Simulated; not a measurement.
# B7Se: from a guess to a relaxed structure

Where does this trial cell of B7Se go when cell and atoms are let free?

Computed with an electronic-structure code (DFT PBE, scalar-relativistic, plane waves, PAW, unless a step's input says otherwise).

1 further run of the same task is left out (it didn't finish).

### 1 The structure to begin with

It takes space group Pm-3m (No. 221, cubic). The conventional cell has a = 4.591 Å, b = 4.591 Å, c = 4.591 Å, α = 90.00°, β = 90.00°, γ = 90.00°. B (site symmetry 4mm) has 1 B at 1.24 Å as nearest neighbours. Around B (site symmetry m-3m) lie 6 B at 1.24 Å. Se (site symmetry m-3m) has 24 B at 3.41 Å as nearest neighbours.

As a file:

```cif
data_structure
_symmetry_space_group_name_H-M 'P 1'
_symmetry_Int_Tables_number 1
_cell_length_a 4.5913
_cell_length_b 4.5913
_cell_length_c 4.5913
_cell_angle_alpha 90.000
_cell_angle_beta 90.000
_cell_angle_gamma 90.000
_cell_volume 96.78
loop_
_atom_site_label
_atom_site_type_symbol
_atom_site_fract_x
_atom_site_fract_y
_atom_site_fract_z
_atom_site_occupancy
B1 B 0.76952 0.50000 0.50000 1
B2 B 0.23048 0.50000 0.50000 1
B3 B 0.50000 0.76952 0.50000 1
B4 B 0.50000 0.23048 0.50000 1
B5 B 0.50000 0.50000 0.76952 1
B6 B 0.50000 0.50000 0.23048 1
B7 B 0.50000 0.50000 0.50000 1
Se1 Se 0.00000 0.00000 0.00000 1
```

The cell is invented: random cell by space group and Wyckoff sites (Pm-3m, No. 221). Its size is a rough estimate.

### 2 Probe: one point on a coarse mesh

input.yaml reads:

```yaml
crystal:
  lattice:
    - [4.59126529, 0.0, 0.0]
    - [0.0, 4.59126529, 0.0]
    - [0.0, 0.0, 4.59126529]
  atoms:
    - { symbol: B, position: [0.76951949, 0.5, 0.5] }
    - { symbol: B, position: [0.23048051, 0.5, 0.5] }
    - { symbol: B, position: [0.5, 0.76951949, 0.5] }
    - { symbol: B, position: [0.5, 0.23048051, 0.5] }
    - { symbol: B, position: [0.5, 0.5, 0.76951949] }
    - { symbol: B, position: [0.5, 0.5, 0.23048051] }
    - { symbol: B, position: [0.5, 0.5, 0.5] }
    - { symbol: Se, position: [0.0, 0.0, 0.0] }
basis:
  ecutwfc: 420
kpoints:
  mp_grid: { grid: [4, 4, 4] }
hamiltonian:
  xc: pbe
scf:
  occupations: { method: gaussian, width: 0.1 }
  lower_state_search: "off"
output:
  forces: true
  stress: true
  eigenvalues: true
```

Launch:

```bash
> dft run input.yaml --threads 1 --pin off --max-ram 2048MiB --backend cpu --events-out ev --progress --plain --runs-dir out
```

The log of the run (excerpt; [...] marks lines left out):

```text
Warning: RAYON_NUM_THREADS=1 ignored (pool sized by the plan → 1); use --threads N
[...]
Pseudopotentials: kind: paw
Pseudopotential: B, paw, valence charge 3, recommended cutoff 420 eV (normal), B.paw
Pseudopotential: Se, paw, valence charge 16, recommended cutoff 420 eV (normal), Se.paw
Functional definition: PBE
[...]
Crystal: 8 atoms, lattice volume = 96.783 Å³
Basis set: ecut = 420 eV, 1863 PW (Γ), exchange–correlation on 64×64×64 points (8 copies of the dense FFT grid, shifted against one another)
Bands: 27, of which v1, the nominal top of the filled ones, is band 19 counted from 1 (18 counted from 0)
Symmetry: 48 space group operations
Space group: Pm-3m (ITA 221), of the structure as read, at distance tolerance 4.6e-5 Å
k-points: 10 of 64
[...]
SCF iter   1: F=—  HF=-6542.853139 eV  |F-HF|=—  |Δ(HF+E_count)|=         —  Δρ=9.49e-2  dr2=3.19e1  ethr=1.77e-3  ⟨swp⟩=7.7  Hψ=1464  notcnv=0  defer=1
[...]
SCF iter  10: F=-6533.839252 eV  HF=-6533.839252 eV  |F-HF|=4.51e-9  |Δ(HF+E_count)|=   5.97e-7  Δρ=2.03e-6  dr2=3.71e-9  ethr=2.70e-10  ⟨swp⟩=12.7  Hψ=1759  notcnv=0
[...]
SCF converged after 10 iterations
Free energy (F): -6533.839252 eV
[...]
E sigma→0 (E₀):  -6533.825656 eV
Entropy (-TS):   -0.027193 eV (-3.399 meV/atom)
Fermi energy:    5.833407 eV
[...]
--- Forces (eV/Å), atoms counted from 1 ---
  atom   1  B     19.59944855    -0.00000000     0.00000000
  atom   2  B    -19.59944855     0.00000000     0.00000000
  atom   3  B      0.00000000    19.59944855    -0.00000000
  atom   4  B     -0.00000000   -19.59944855     0.00000000
  atom   5  B     -0.00000000    -0.00000000    19.59944855
  atom   6  B     -0.00000000     0.00000000   -19.59944855
  atom   7  B      0.00000000    -0.00000000    -0.00000000
  atom   8  Se    -0.00000000    -0.00000000     0.00000000
[...]
--- Stress (GPa, compression-positive) ---
       51.221127       0.000000       0.000000
        0.000000      51.221127       0.000000
        0.000000       0.000000      51.221127
  P = ⅓ Tr σ = 51.2211 GPa (512.211 kbar)
--- Band table (eV; the first three rows and the last of 10) ---
  k-point 0: bands = ["-40.3627", "-40.3627", "-40.3627", "-40.3623", "-40.3623", "-14.0308", "-8.1638", "-8.1638", "-8.1638", "-5.4151", "-0.3693", "1.3183", "1.3183", "1.8382", "1.8382", "1.8382", "4.7472", "4.7472", "4.7472", "8.1712", "8.1712", "8.1712", "8.7292", "8.7292", "8.7292", [...]
[...]
```

It took 2.7 s on 1 thread of Arm Neoverse V1, shared host; peak memory 0.33 GiB.

From the probe: pressure 51.2 GPa, largest force 19.60 eV/Å, gap on this mesh none (metal). A cheap, loose relaxation comes first.

### 3 Coarse relaxation

Edit input.yaml of step 2 so:

```diff
@@ -27 +27,6 @@
   eigenvalues: true
+relax:
+  adjacent_minimum: "off"
+  f_tol: 0.04
+  max_steps: 70
+  cell: { stress_tol: 0.4 }
```

Launch:

```bash
> dft run input.yaml --threads 1 --pin off --max-ram 2048MiB --backend cpu --events-out ev --progress --plain --runs-dir out
```

The log of the run:

```text
Warning: RAYON_NUM_THREADS=1 ignored (pool sized by the plan → 1); use --threads N
Engine: dft, aarch64-unknown-linux-gnu
[... 4 set-up lines as earlier in the session ...]
  parameter kappa = 0.804
  parameter beta = 0.06672455060314922
  exchange = pbe_x(kappa = kappa, mu = beta*pi^2/3)
  correlation = pbe_c(beta = beta)
Crystal: 8 atoms, lattice volume = 96.783 Å³
Basis set: ecut = 420 eV, 1863 PW (Γ), exchange–correlation on 64×64×64 points (8 copies of the dense FFT grid, shifted against one another)
Bands: 27, of which v1, the nominal top of the filled ones, is band 19 counted from 1 (18 counted from 0)
[... 2 set-up lines as earlier in the session ...]
k-points: 10 of 64
Non-local potential: B, projectors of the file, l = 0: 2, l = 1: 2, l = 2: 1
Non-local potential: Se, projectors of the file, l = 0: 2, l = 1: 2, l = 2: 3, l = 3: 1
PAW form: soft (Blöchl's): semilocal exchange-correlation on the pseudo side does not see the compensation charge
PAW one-centre angular grid: B, 110 points (default); XC on 64 Gauss nodes
PAW one-centre angular grid: Se, 590 points (default); XC on 64 Gauss nodes
Initial density: superposition of atomic densities (neutral atoms: chi_scale 0, normalization atom), corrected by the library's trained network
Initial wavefunctions: pseudopotential atomic-orbital guess
Functional: x = pbe(κ = 0.804, μ = 0.2195149727645171), c = pbe(β = 0.06672455060314922)
SCF iter   1: F=—  HF=-6542.853140 eV  |F-HF|=—  |Δ(HF+E_count)|=         —  Δρ=9.49e-2  dr2=3.19e1  ethr=1.77e-3  ⟨swp⟩=7.8  Hψ=1472  notcnv=0  defer=1
preconditioner: auto → LDOS  [metal: Δε(μ)=0.030 eV  Ē_g=11.239 eV  σ=0.100 eV  W_gap=0.17  n_scr=18 (ndim 8)  ℏωp=19.6 eV  f_vac=0.044  D(μ)=11.11/eV (n_scr^D=170)  β→1.0]
SCF iter   2: F=—  HF=-6538.100026 eV  |F-HF|=—  |Δ(HF+E_count)|=    4.75e0  Δρ=8.11e-2  dr2=1.63e1  ethr=1.77e-3  ⟨swp⟩=3.8  Hψ=642  notcnv=0  defer=18
SCF iter   3: F=—  HF=-6536.328096 eV  |F-HF|=—  |Δ(HF+E_count)|=    1.77e0  Δρ=4.95e-2  dr2=8.33e0  ethr=1.77e-3  ⟨swp⟩=3.1  Hψ=547  notcnv=0  defer=18
SCF iter   4: F=—  HF=-6534.474100 eV  |F-HF|=—  |Δ(HF+E_count)|=    1.85e0  Δρ=2.88e-2  dr2=2.25e0  ethr=1.77e-3  ⟨swp⟩=3.3  Hψ=621  notcnv=0  defer=18
SCF iter   5: F=—  HF=-6533.885485 eV  |F-HF|=—  |Δ(HF+E_count)|=   5.89e-1  Δρ=7.29e-3  dr2=2.90e-2  ethr=1.77e-3  ⟨swp⟩=2.8  Hψ=604  notcnv=0  defer=18
SCF iter   6: F=—  HF=-6533.844607 eV  |F-HF|=—  |Δ(HF+E_count)|=   4.09e-2  Δρ=2.73e-3  dr2=8.18e-3  ethr=7.83e-5  ⟨swp⟩=2.0  Hψ=580  notcnv=0  defer=18
SCF iter   7: F=—  HF=-6533.839191 eV  |F-HF|=—  |Δ(HF+E_count)|=   5.42e-3  Δρ=4.94e-4  dr2=1.58e-4  ethr=2.21e-5  ⟨swp⟩=2.0  Hψ=441  notcnv=0  defer=18
SCF iter   8: F=—  HF=-6533.839283 eV  |F-HF|=—  |Δ(HF+E_count)|=   9.14e-5  Δρ=1.08e-4  dr2=2.29e-5  ethr=4.27e-7  ⟨swp⟩=2.0  Hψ=442  notcnv=0  defer=18
SCF iter   9: F=—  HF=-6533.839253 eV  |F-HF|=—  |Δ(HF+E_count)|=   3.01e-5  Δρ=2.95e-5  dr2=2.75e-6  ethr=6.19e-8  ⟨swp⟩=2.0  Hψ=436  notcnv=0  defer=18
SCF iter  10: F=-6533.839252 eV  HF=-6533.839252 eV  |F-HF|=4.55e-9  |Δ(HF+E_count)|=   5.83e-7  Δρ=2.01e-6  dr2=3.59e-9  ethr=2.70e-10  ⟨swp⟩=12.9  Hψ=1772  notcnv=0
SCF 1 converged in 10 iterations: F = -6533.839252 eV  dr2 = 3.59e-9
relax step   1: F+E_penalty+E_count = -6533.83925215 eV  Δ(F+E_penalty+E_count) = +0.000e0 eV  max|allowed force component| = 1.960e1 eV/Å  Δτ_max = 0.0000 Å  P = +51.221 GPa  Ω = 96.783 Å³  (10 SCF iters, dr2 threshold 1.00e-7 eV, accepted)
Crystal: 8 atoms, lattice volume = 83.286 Å³
Basis set: ecut = 420 eV, 1647 PW (Γ), exchange–correlation on 64×64×64 points (8 copies of the dense FFT grid, shifted against one another)
Initial density: handed on by an earlier stage of this run
Initial wavefunctions: those handed on with the density
SCF iter   1: F=—  HF=-6544.577219 eV  |F-HF|=—  |Δ(HF+E_count)|=         —  Δρ=4.23e-2  dr2=1.87e0  ethr=3.10e-3  ⟨swp⟩=8.7  Hψ=1424  notcnv=0
preconditioner: auto → Kerker (q_TF=auto, 2.383 Å⁻¹)  [metal: Δε(μ)=0.085 eV  Ē_g=11.300 eV  σ=0.100 eV  W_gap=0.42  n_scr=18 (ndim 8)  ℏωp=21.1 eV  f_vac=0.000  D(μ)=5.86/eV (n_scr^D=80)]
SCF iter   2: F=—  HF=-6544.229697 eV  |F-HF|=—  |Δ(HF+E_count)|=   3.48e-1  Δρ=2.42e-2  dr2=7.25e-1  ethr=3.10e-3  ⟨swp⟩=2.0  Hψ=392  notcnv=0  defer=16
preconditioner: auto → Resta (q_TF=auto, 2.383 Å⁻¹)  ε∞=4.5  [insulator: Δε(μ)=0.108 eV  Ē_g=11.357 eV  σ=0.100 eV  W_gap=0.51  n_scr=18 (ndim 8)  ℏωp=21.1 eV  f_vac=0.000  D(μ)=4.72/eV (n_scr^D=32)  ε∞_Penn≈4.5]
SCF iter   3: F=—  HF=-6544.018630 eV  |F-HF|=—  |Δ(HF+E_count)|=   2.11e-1  Δρ=2.74e-3  dr2=1.76e-2  ethr=1.96e-3  ⟨swp⟩=3.0  Hψ=438  notcnv=0  defer=18
SCF iter   4: F=—  HF=-6544.015529 eV  |F-HF|=—  |Δ(HF+E_count)|=   3.10e-3  Δρ=7.48e-4  dr2=1.11e-3  ethr=4.77e-5  ⟨swp⟩=2.5  Hψ=544  notcnv=0  defer=21
SCF iter   5: F=—  HF=-6544.015077 eV  |F-HF|=—  |Δ(HF+E_count)|=   4.52e-4  Δρ=2.94e-4  dr2=1.59e-4  ethr=2.99e-6  ⟨swp⟩=2.0  Hψ=427  notcnv=0  defer=21
SCF iter   6: F=—  HF=-6544.015081 eV  |F-HF|=—  |Δ(HF+E_count)|=   3.70e-6  Δρ=9.31e-5  dr2=6.06e-6  ethr=4.30e-7  ⟨swp⟩=2.0  Hψ=427  notcnv=0  defer=21
SCF iter   7: F=-6544.015090 eV  HF=-6544.015089 eV  |F-HF|=2.78e-7  |Δ(HF+E_count)|=   8.34e-6  Δρ=1.98e-5  dr2=4.98e-7  ethr=2.16e-9  ⟨swp⟩=11.3  Hψ=1356  notcnv=0
SCF 2 converged in 7 iterations: F = -6544.015090 eV  dr2 = 4.98e-7
relax step   2: F+E_penalty+E_count = -6544.01508963 eV  Δ(F+E_penalty+E_count) = -1.018e1 eV  max|allowed force component| = 1.103e1 eV/Å  Δτ_max = 0.1543 Å  P = +43.944 GPa  Ω = 83.286 Å³  energy of the carried Pulay correction = +1.982e-2 eV  (7 SCF iters, dr2 threshold 8.00e-7 eV, accepted)
Crystal: 8 atoms, lattice volume = 90.831 Å³
Basis set: ecut = 420 eV, 1791 PW (Γ), exchange–correlation on 64×64×64 points (8 copies of the dense FFT grid, shifted against one another)
SCF iter   1: F=—  HF=-6550.604025 eV  |F-HF|=—  |Δ(HF+E_count)|=         —  Δρ=4.88e-2  dr2=4.53e0  ethr=3.10e-3  ⟨swp⟩=7.6  Hψ=1300  notcnv=0
preconditioner: auto → Resta (q_TF=auto, 2.349 Å⁻¹)  ε∞=5.0  [insulator: Δε(μ)=0.142 eV  Ē_g=10.158 eV  σ=0.100 eV  W_gap=0.69  n_scr=18 (ndim 8)  ℏωp=20.2 eV  f_vac=0.000  D(μ)=4.30/eV (n_scr^D=32)  ε∞_Penn≈5.0]
SCF iter   2: F=—  HF=-6549.492274 eV  |F-HF|=—  |Δ(HF+E_count)|=    1.11e0  Δρ=2.45e-2  dr2=1.33e0  ethr=3.10e-3  ⟨swp⟩=3.0  Hψ=580  notcnv=0  defer=23
SCF iter   3: F=—  HF=-6549.071614 eV  |F-HF|=—  |Δ(HF+E_count)|=   4.21e-1  Δρ=3.02e-3  dr2=1.85e-2  ethr=3.10e-3  ⟨swp⟩=3.1  Hψ=531  notcnv=0  defer=23
SCF iter   4: F=—  HF=-6549.067484 eV  |F-HF|=—  |Δ(HF+E_count)|=   4.13e-3  Δρ=6.00e-4  dr2=4.25e-4  ethr=5.00e-5  ⟨swp⟩=3.0  Hψ=549  notcnv=0  defer=23
SCF iter   5: F=—  HF=-6549.067385 eV  |F-HF|=—  |Δ(HF+E_count)|=   9.84e-5  Δρ=3.66e-4  dr2=2.49e-4  ethr=1.15e-6  ⟨swp⟩=2.0  Hψ=438  notcnv=0  defer=23
SCF iter   6: F=—  HF=-6549.067360 eV  |F-HF|=—  |Δ(HF+E_count)|=   2.53e-5  Δρ=1.11e-4  dr2=1.63e-5  ethr=6.72e-7  ⟨swp⟩=2.0  Hψ=420  notcnv=0  defer=23
SCF iter   7: F=—  HF=-6549.067368 eV  |F-HF|=—  |Δ(HF+E_count)|=   8.47e-6  Δρ=2.82e-5  dr2=1.08e-6  ethr=4.41e-8  ⟨swp⟩=2.5  Hψ=436  notcnv=0  defer=23
SCF iter   8: F=-6549.067369 eV  HF=-6549.067369 eV  |F-HF|=2.15e-8  |Δ(HF+E_count)|=   1.14e-6  Δρ=3.80e-6  dr2=1.51e-8  ethr=2.16e-9  ⟨swp⟩=11.7  Hψ=1364  notcnv=0
SCF 3 converged in 8 iterations: F = -6549.067369 eV  dr2 = 1.51e-8
relax step   3: F+E_penalty+E_count = -6549.06736950 eV  Δ(F+E_penalty+E_count) = -5.052e0 eV  max|allowed force component| = 1.994e0 eV/Å  Δτ_max = 0.1029 Å  P = +15.758 GPa  Ω = 90.831 Å³  energy of the carried Pulay correction = +8.387e-3 eV  (8 SCF iters, dr2 threshold 8.00e-7 eV, accepted)
[... 13 lines left out ...]
relax step   4: F+E_penalty+E_count = -6549.51833270 eV  Δ(F+E_penalty+E_count) = -4.510e-1 eV  max|allowed force component| = 1.630e0 eV/Å  Δτ_max = 0.0008 Å  P = -2.363 GPa  Ω = 103.924 Å³  energy of the carried Pulay correction = -9.408e-3 eV  (8 SCF iters, dr2 threshold 8.00e-7 eV, accepted)
[... 13 lines left out ...]
relax step   5: F+E_penalty+E_count = -6549.66998516 eV  Δ(F+E_penalty+E_count) = -1.517e-1 eV  max|allowed force component| = 4.085e-1 eV/Å  Δτ_max = 0.0328 Å  P = +0.796 GPa  Ω = 100.910 Å³  energy of the carried Pulay correction = -5.520e-3 eV  (7 SCF iters, dr2 threshold 8.00e-7 eV, accepted)
[... 10 lines left out ...]
relax step   6: F+E_penalty+E_count = -6549.67783371 eV  Δ(F+E_penalty+E_count) = -7.849e-3 eV  max|allowed force component| = 4.119e-2 eV/Å  Δτ_max = 0.0066 Å  P = -0.099 GPa  Ω = 101.632 Å³  energy of the carried Pulay correction = -6.462e-3 eV  (6 SCF iters, dr2 threshold 8.00e-7 eV, accepted)
[... 11 lines left out ...]
relax step   7: F+E_penalty+E_count = -6549.67804310 eV  Δ(F+E_penalty+E_count) = -2.094e-4 eV  max|allowed force component| = 8.287e-4 eV/Å  Δτ_max = 0.0006 Å  P = +0.002 GPa  Ω = 101.549 Å³  energy of the carried Pulay correction = -6.354e-3 eV  (6 SCF iters, dr2 threshold 1.06e-7 eV, accepted)
Initial wavefunctions: pseudopotential atomic-orbital guess (no wavefunctions were taken with the density)
iter 1 solved again at ethr=1.09e-7 eV; its pass at ethr=3.10e-3 eV (dr2=4.04e-5 eV) is discarded
SCF iter   1: F=—  HF=-6549.681651 eV  |F-HF|=—  |Δ(HF+E_count)|=         —  Δρ=4.31e-4  dr2=5.33e-6  ethr=1.09e-7  ⟨swp⟩=3.3  Hψ=1916  notcnv=0
preconditioner: auto → Kerker (q_TF=auto, 2.306 Å⁻¹)  [metal: Δε(μ)=0.088 eV  Ē_g=9.369 eV  σ=0.100 eV  W_gap=0.45  n_scr=18 (ndim 8)  ℏωp=19.1 eV  f_vac=0.000  D(μ)=5.11/eV (n_scr^D=56)]
SCF iter   2: F=—  HF=-6549.683321 eV  |F-HF|=—  |Δ(HF+E_count)|=   1.67e-3  Δρ=2.19e-4  dr2=1.38e-6  ethr=1.44e-8  ⟨swp⟩=2.1  Hψ=338  notcnv=0
SCF iter   3: F=—  HF=-6549.683929 eV  |F-HF|=—  |Δ(HF+E_count)|=   6.08e-4  Δρ=5.24e-6  dr2=1.75e-8  ethr=3.72e-9  ⟨swp⟩=2.0  Hψ=398  notcnv=0
iter 4 did not close the SCF: its close was put off for the readings that it lacked (scf_convergence_deferred on its scf_iter line)
SCF iter   4: F=-6549.683929 eV  HF=-6549.683929 eV  |F-HF|=2.47e-9  |Δ(HF+E_count)|=   1.23e-7  Δρ=1.39e-6  dr2=4.52e-9  ethr=4.74e-11  ⟨swp⟩=2.1  Hψ=355  notcnv=0
iter 5 did not close the SCF: its close was put off for the readings that it lacked (scf_convergence_deferred on its scf_iter line)
SCF iter   5: F=-6549.683929 eV  HF=-6549.683929 eV  |F-HF|=6.00e-11  |Δ(HF+E_count)|=  7.48e-10  Δρ=3.13e-7  dr2=1.72e-10  ethr=1.22e-11  ⟨swp⟩=2.3  Hψ=408  notcnv=0
SCF iter   6: F=-6549.683929 eV  HF=-6549.683929 eV  |F-HF|=2.55e-11  |Δ(HF+E_count)|=  2.36e-11  Δρ=1.80e-7  dr2=5.50e-11  ethr=1.00e-12  ⟨swp⟩=3.4  Hψ=1046  notcnv=0
SCF 8 converged in 6 iterations: F = -6549.683929 eV  dr2 = 5.50e-11
relax step   8: F+E_penalty+E_count = -6549.68392869 eV  Δ(F+E_penalty+E_count) = -5.886e-3 eV  max|allowed force component| = 1.539e-4 eV/Å  Δτ_max = 0.0000 Å  P = +0.037 GPa  Ω = 101.549 Å³  stress off target by 3.71e-2 GPa  SCF on the basis re-selected at this cell (its energy is not comparable with the rows above)  (6 SCF iters)
basis re-selected at this cell: Δ(F+E_penalty+E_count) = -5.886e-3 eV, ΔP = +0.035 GPa vs the last step (what re-selecting the basis moved, of the pressure what is left beyond the Pulay correction that the steps carried, after the strain that the cell walked since its last selection, with what the two solves' SCF thresholds leave and, on support functions, any second-order correction that the steps lacked; it is no measure of the basis error at this ecutwfc). This SCF's stress stands 3.71e-2 GPa from its target on what of the cell is left free (relax.cell.stress_tol is 4.00e-1 GPa) and its largest allowed force component is 1.54e-4 eV/Å (relax.f_tol is 4.00e-2 eV/Å): within both
SCF converged after 6 iterations
Free energy (F): -6549.683929 eV
Harris-Foulkes:  -6549.683929 eV  (|F-HF|=2.55e-11)
Internal energy: -6549.658369 eV  (E = F + TS)
E sigma→0 (E₀):  -6549.671149 eV
Entropy (-TS):   -0.025560 eV (-3.195 meV/atom)
Fermi energy:    5.671501 eV
--- Per-component energies (eV) ---
  E_band       = -433.906777
  E_kinetic    = 442.712664
  E_local      = -3046.674803  (includes V_loc(G=0)·N_el)
  E_nonlocal   = -509.061215
  E_hartree    = 1416.195469
  E_xc         = -319.561872
  E_vxc        = -352.178687  (∫ρ·V_xc dr)
  E_paw        = -2462.239984  (= ΣΔE_a)
  E_vpaw       = 198.904769  (= ΣTr[D̂ρ^β])
  E_aug_tail   = -0.000617  (compensation charges beyond the density's cutoff)
  E_ewald      = -2071.028011
  E_smearing   = -0.025560  (= −TS)
  E_closure    = 0.000000  (closes the sum)
  Σ components = -6549.683929   (vs F -6549.683929, Δ=0.00e0)
--- Forces (eV/Å), atoms counted from 1 ---
  atom   1  B      0.00015387    -0.00000000    -0.00000000
  atom   2  B     -0.00015387     0.00000000     0.00000000
  atom   3  B      0.00000000     0.00015387     0.00000000
  atom   4  B     -0.00000000    -0.00015387     0.00000000
  atom   5  B      0.00000000    -0.00000000     0.00015387
  atom   6  B     -0.00000000     0.00000000    -0.00015387
  atom   7  B      0.00000000     0.00000000    -0.00000000
  atom   8  Se     0.00000000    -0.00000000     0.00000000
  max |Σ_I F_I| component: 1.62e-17 eV/Å
--- Stress (GPa, compression-positive) ---
        0.037123       0.000000       0.000000
        0.000000       0.037123      -0.000000
        0.000000      -0.000000       0.037123
  P = ⅓ Tr σ = 0.0371 GPa (0.371 kbar)
--- Band table (eV; the first three rows and the last of 10) ---
  k-point 0: bands = ["-41.2177", "-41.2177", "-41.2177", "-41.2176", "-41.2176", "-9.8473", "-5.8948", "-4.0229", "-4.0229", "-4.0229", "-1.6013", "-1.6013", "-1.5384", "4.2661", "4.2661", "4.2661", "5.1809", "5.1809", "5.1809", "6.0607", "6.0607", "6.0607", "8.4051", "8.4051", "8.4051", "9.5047", "9.5047"]
  k-point 1: bands = ["-41.2177", "-41.2177", "-41.2177", "-41.2176", "-41.2176", "-9.7615", "-6.0638", "-4.3049", "-3.9401", "-3.9401", "-1.7667", "-1.5658", "-0.8411", "3.1263", "3.1263", "4.5950", "5.2233", "5.2778", "5.2778", "5.6952", "7.0106", "7.0106", "7.6339", "8.7944", "9.0500", "9.0500", "9.7122"]
  k-point 2: bands = ["-41.2177", "-41.2177", "-41.2177", "-41.2176", "-41.2176", "-9.6667", "-6.2776", "-4.4185", "-3.8511", "-3.8511", "-1.9810", "-1.5292", "-0.1759", "2.4293", "2.4293", "5.0524", "5.2672", "5.3853", "5.9096", "5.9096", "6.3227", "6.3227", "6.8816", "8.0201", "9.8527", "11.7316", "11.7316"]
  k-point 9: bands = ["-41.2177", "-41.2177", "-41.2177", "-41.2176", "-41.2176", "-9.4119", "-5.6978", "-4.7185", "-4.7185", "-4.7185", "-0.1362", "-0.1362", "-0.1362", "0.7847", "0.7847", "0.7847", "6.2177", "6.2177", "6.2177", "7.9169", "7.9169", "8.9054", "8.9054", "8.9054", "10.5917", "11.3960", "11.3960"]
--- Relaxed structure (7 steps of the walk, 7 accepted, 1 SCFs on fresh bases) ---
  F+E_penalty+E_count = -6549.68392869 eV   max|allowed force component| = 1.539e-4 eV/Å   (the final SCF, on the basis selected at the relaxed cell)
  cell:  # Å, volume = 101.5489 Å³
    - [4.6654309283611735, 1.1515456125815348e-33, -1.2799409422073506e-33]
    - [2.178708249588061e-33, 4.6654309283611735, -2.8888949165808538e-34]
    - [-1.1515456125815345e-33, -5.456801509097168e-34, 4.6654309283611735]
  atoms:
    - { symbol: B, position: [0.8312413635134175, 0.5, 0.5] }
    - { symbol: B, position: [0.16875863648658246, 0.5, 0.5] }
    - { symbol: B, position: [0.5, 0.8312413635134175, 0.5] }
    - { symbol: B, position: [0.5, 0.16875863648658246, 0.5] }
    - { symbol: B, position: [0.5, 0.5, 0.8312413635134175] }
    - { symbol: B, position: [0.5, 0.5, 0.16875863648658246] }
    - { symbol: B, position: [0.5, 0.5, 0.5] }
    - { symbol: Se, position: [-7.969877802767043e-19, 5.313251868513025e-20, -1.086264826451209e-18] }
```

Run time: 18 s. Hardware: 1 thread of Arm Neoverse V1, shared host; peak memory 0.34 GiB.

Relaxation path:

```
step  energy from step 1 (eV/cell)  largest force component (eV/Å)  pressure (GPa)  volume (Å³)
   1                        0.0000                         19.5995           51.22        96.78
   2                      -10.1758                         11.0342           43.94        83.29
   3                      -15.2281                          1.9936           15.76        90.83
   4                      -15.6791                          1.6298           -2.36       103.92
   5                      -15.8307                          0.4085            0.80       100.91
   6                      -15.8386                          0.0412           -0.10       101.63
   7                      -15.8388                          0.0008            0.00       101.55
   8                      -15.8447                          0.0002            0.04       101.55
```

Step 1 is the start. Step 8 repeats the geometry before it on a plane-wave basis chosen anew for that cell, so its energy need not be comparable with the rows above.

|  | before | after | change |
| --- | --- | --- | --- |
| a (Å) | 4.591 | 4.665 | +1.6 % |
| b (Å) | 4.591 | 4.665 | +1.6 % |
| c (Å) | 4.591 | 4.665 | +1.6 % |
| volume (Å³/atom) | 12.10 | 12.69 | +4.9 % |
| shortest distance (Å) | 1.237 | 1.545 | +24.9 % |
| space group (0.01 Å) | Pm-3m | Pm-3m | same |

Forces and stress were held to the start's 48 operations: a distortion of lower symmetry was not tested.

(Part 1 of 2 ends here.)
